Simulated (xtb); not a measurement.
# TiH2BrO2F (SMILES [OH][Ti]([OH])([F])[Br]): GFN1-xTB (ALPB ether)

Aim: a geometry optimisation of TiH2BrO2F. 

The calculation is run with xtb 6.7.1 later snapshot.

6 further runs of the same task are left out: 6 set aside as unsound or not needed.

## (1) The system as given

The species is TiH2BrO2F (7 atoms), meant as a singlet with charge 0. SMILES: `[OH][Ti]([OH])([F])[Br]`. Geometry: a rough force-field guess. This is one conformer, not always the lowest. The run starts from this shape.

Bond lengths: O1–Ti2 1.939 Å, Ti2–O3 1.933 Å, Ti2–F4 1.890 Å, Ti2–Br5 2.506 Å, O1–H6 1.062 Å, O3–H7 0.992 Å. Angles: O1–Ti2–O3 107.9°, O1–Ti2–F4 111.5°, O1–Ti2–Br5 111.4°, O3–Ti2–F4 107.6°, O3–Ti2–Br5 109.5°, F4–Ti2–Br5 108.9°, Ti2–O1–H6 103.1°, Ti2–O3–H7 108.1°.

## (2) A geometry optimisation at GFN1-xTB (ALPB ether)

Contents of input.inp:

```
$chrg 0
$spin 0
$end
```

Contents of struc.tmol:

```
$coord
     -2.237813676782      0.222042819644      2.256144020191  o
      0.087305346958      0.037794522493     -0.569752426575  ti
      3.382987708305     -0.832046412673      0.746063874002  o
     -0.860014359317     -2.515981362327     -2.881076449604  f
      0.342796319007      4.171192474886     -2.867281448895  br
     -3.814034237332      1.198275335625      1.485891651793  h
      3.214424137988     -2.409778754123      1.743650295192  h
$end
```

Run with:

```bash
$ xtb struc.tmol -I input.inp --alpb ether --gfn 1 -o tight --pop -P 1 > run.log
```

Log:

```text
* xtb version 6.7.1
[...]
      * Solvation model:               ALPB
        Solvent                        ether
[...]
        Solvent mass                       7.4120E+01 g/mol
[...]
          :  # basis functions                  36          :
[...]
          :  # electrons                        32          :
[...]
          :  Hamiltonian                  GFN1-xTB          :
[...]
          :  net charge                          0          :
          :  unpaired electrons                  0          :
[...]
   *** convergence criteria satisfied after 32 iterations ***
[...]
   *** GEOMETRY OPTIMIZATION CONVERGED AFTER 20 ITERATIONS ***
[...]
   *** convergence criteria satisfied after 3 iterations ***
[...]
         ::                     SUMMARY                     ::
         :::::::::::::::::::::::::::::::::::::::::::::::::::::
         :: total energy             -20.993779480884 Eh    ::
         :: w/o Gsasa/hb/shift       -20.965105013045 Eh    ::
         :: gradient norm              0.000692723634 Eh/a0 ::
         :: HOMO-LUMO gap              3.074565115515 eV    ::
         ::.................................................::
         :: SCC energy               -21.091717242194 Eh    ::
         :: -> electrostatic           0.173990764793 Eh    ::
         :: -> Gsolv                  -0.034252135526 Eh    ::
         ::    -> Gelec               -0.005577667687 Eh    ::
         ::    -> Gsasa               -0.018126868386 Eh    ::
         ::    -> Ghb                 -0.024167014044 Eh    ::
         ::    -> Gshift               0.013619414591 Eh    ::
         :: repulsion energy           0.100168257159 Eh    ::
         :: dispersion energy         -0.002230495643 Eh    ::
         :: halogen bond corr.        -0.000000000206 Eh    ::
[...]
        16        2.0000           -0.4213245             -11.4648 (HOMO)
        17                         -0.3083363              -8.3903 (LUMO)
[...]
     #   Z sym  total        # sym  WBO       # sym  WBO       # sym  WBO
 ---------------------------------------------------------------------------
     1   8      2.105 --     2      1.221     6      0.769
     2  22      4.698 --     3      1.221     1      1.221     5      1.220
                             4      0.979
     3   8      2.105 --     2      1.221     7      0.768
     4   9      1.092 --     2      0.979
     5  35      1.358 --     2      1.220
     6   1      0.802 --     1      0.769
     7   1      0.802 --     3      0.768
 ---------------------------------------------------------------------------
[...]
          | TOTAL ENERGY              -20.993779480884 Eh   |
          | GRADIENT NORM               0.000692723634 Eh/α |
          | HOMO-LUMO GAP               3.074565115515 eV   |
           -------------------------------------------------
[...]
```

Standard error:

```text
normal termination of xtb
```

It took 0.2 s on 1 thread of Arm Neoverse N1, shared host.

The path in brief:

```tsv
step	energy from the first frame kept (eV)
0	0.0000
1	-0.8422
2	-1.6400
3	-1.5414
4	-1.8159
5	-1.8732
6	-1.9416
7	-1.9253
8	-2.0706
9	-2.1073
10	-2.1241
11	-2.1321
12	-2.1398
13	-2.1408
14	-2.1416
15	-2.1424
16	-2.1426
17	-2.1426
18	-2.1427
19	-2.1427
```

After the run. Bond lengths: O1–Ti2 1.686 Å, Ti2–O3 1.686 Å, Ti2–F4 1.691 Å, Ti2–Br5 2.376 Å, O1–H6 0.947 Å, O3–H7 0.947 Å. Angles: O1–Ti2–O3 119.9°, O1–Ti2–F4 108.6°, O1–Ti2–Br5 107.4°, O3–Ti2–F4 108.7°, O3–Ti2–Br5 107.0°, F4–Ti2–Br5 104.1°, Ti2–O1–H6 170.9°, Ti2–O3–H7 170.6°.

## (3) Outcome

Level: GFN1-xTB (ALPB ether).

| quantity | value |
| --- | --- |
| total energy at the end | -20.99378 Eh |
| dipole moment | 5.34 D |
| HOMO energy | -11.46 eV |
| LUMO energy | -8.39 eV |
| HOMO–LUMO gap | 3.07 eV |
| dispersion energy | -5.86 kJ/mol |
| solvent term in the energy | -89.9 kJ/mol |

At the final geometry: Bond lengths: O1–Ti2 1.686 Å, Ti2–O3 1.686 Å, Ti2–F4 1.691 Å, Ti2–Br5 2.376 Å, O1–H6 0.947 Å, O3–H7 0.947 Å. Angles: O1–Ti2–O3 119.9°, O1–Ti2–F4 108.6°, O1–Ti2–Br5 107.4°, O3–Ti2–F4 108.7°, O3–Ti2–Br5 107.0°, F4–Ti2–Br5 104.1°, Ti2–O1–H6 170.9°, Ti2–O3–H7 170.6°. The optimisation took 20 steps and changed the energy by -2.143 eV.
